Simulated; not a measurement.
# HS (SMILES [SH]) at UBLYP/cc-pVDZ

Aim: the electronic atomisation energy of HS at UBLYP/cc-pVDZ, from 3 runs. 

The calculation is run with an electronic-structure code.

55 further runs of the same task are left out: 2 that didn't finish, 53 set aside as unsound or not needed.

### Step 1. The structure to begin with

The species is HS (2 atoms), meant as a doublet with charge 0. As SMILES, `[SH]`. Geometry: relaxed at GFN2-xTB.

Bond lengths: S1–H2 1.330 Å.

### Step 2. A single-point energy at UBLYP/cc-pVDZ

input.yaml reads:

```yaml
basis:
  gaussian: {orbitals: cc-pVDZ}
crystal:
  periodic: [false, false, false]
  atoms:
    - {symbol: S, position_ang: [0.568010, -0.185670, 0.292090]}
    - {symbol: H, position_ang: [-0.568010, 0.185670, -0.292090]}
magnetization: {spin_polarized: true, initial_magnetization: 1}
accuracy: high
hamiltonian: {xc: {name: BLYP}}
```

Command:

```bash
$ dft run input.yaml --threads 1 --pin off --max-ram 2610MiB --events-out events.jsonl --progress --plain --runs-dir runs
```

The program printed:

```text
Warning: RAYON_NUM_THREADS=1 ignored (pool sized by the plan → 1); use --threads N
Functional definition: BLYP
  name "BLYP"
  parameter beta = 0.0042
  parameter a = 0.04918
  parameter b = 0.132
  parameter c = 0.2533
  parameter d = 0.349
  exchange = b88_x(beta = beta)
  correlation = lyp_c(a = a, b = b, c = c, d = d)
415 factors; integrals over basis functions are off by at most 3.0e-9 eV
mean field evaluation 1: about -10849.9250 eV, gradient 6.4e0 eV
mean field evaluation 2: about -10850.0592 eV, gradient 5.1e0 eV
mean field evaluation 4: about -10850.2122 eV, gradient 4.1e-1 eV
mean field evaluation 8: about -10850.2121 eV, gradient 4.4e-3 eV
mean field evaluation 16: about -10850.2121 eV, gradient 2.1e-7 eV
mean field evaluation 32: about -10850.0962 eV, gradient 3.7e0 eV
mean field -10850.21210255 eV, -398.7379402307 hartree, gradient 4.4e-8 eV, S^2 0.752067; 1 other end points of the search recorded, 0 dependent functions left out
reference -10850.21213521 eV, -398.7379414311 hartree; 9, 8 occupied and 14, 15 virtual orbitals, 415 factors
Total energy: -10850.21213521 eV, -398.7379414311 hartree
```

Run time: 1.1 s. Hardware: 1 thread of Arm Neoverse V2, shared host.

### Step 3. The H atom at the same level

molecule.yaml reads:

```yaml
crystal:
  periodic: [false, false, false]
  atoms:
    - symbol: H
      position_ang: [0.000000, 0.000000, 0.000000]
basis:
  gaussian:
    orbitals: cc-pVDZ
magnetization:
  spin_polarized: true
  initial_magnetization: 1
hamiltonian:
  xc: {name: BLYP}
accuracy: high
```

Run the same way, it converges to -0.49640 Eh (log not shown).

### Step 4. The S atom

in.yaml reads:

```yaml
crystal:
  periodic: [false, false, false]
  atoms:
    - symbol: S
      position_ang: [0.000000, 0.000000, 0.000000]
basis:
  gaussian: {orbitals: cc-pVDZ}
total_charge: 0
magnetization: {spin_polarized: true, initial_magnetization: 2}
hamiltonian: {xc: {name: BLYP}}
accuracy: high
```

Run the same way, it converges to -398.10677 Eh (log not shown).

### Step 5. What came out

Level: UBLYP/cc-pVDZ.

| quantity | value |
| --- | --- |
| molecule: total energy | -398.73794 Eh |
| molecule: ⟨S²⟩ | 0.752 |
| H atom: total energy | -0.49640 Eh |
| H atom: ⟨S²⟩ | 0.750 |
| S atom: total energy | -398.10677 Eh |
| S atom: ⟨S²⟩ | 2.002 |
| electronic atomisation energy | 3.667 eV |

Taking the molecule apart into free atoms costs 3.67 eV (354 kJ/mol), before zero-point energy and without spin-orbit coupling.
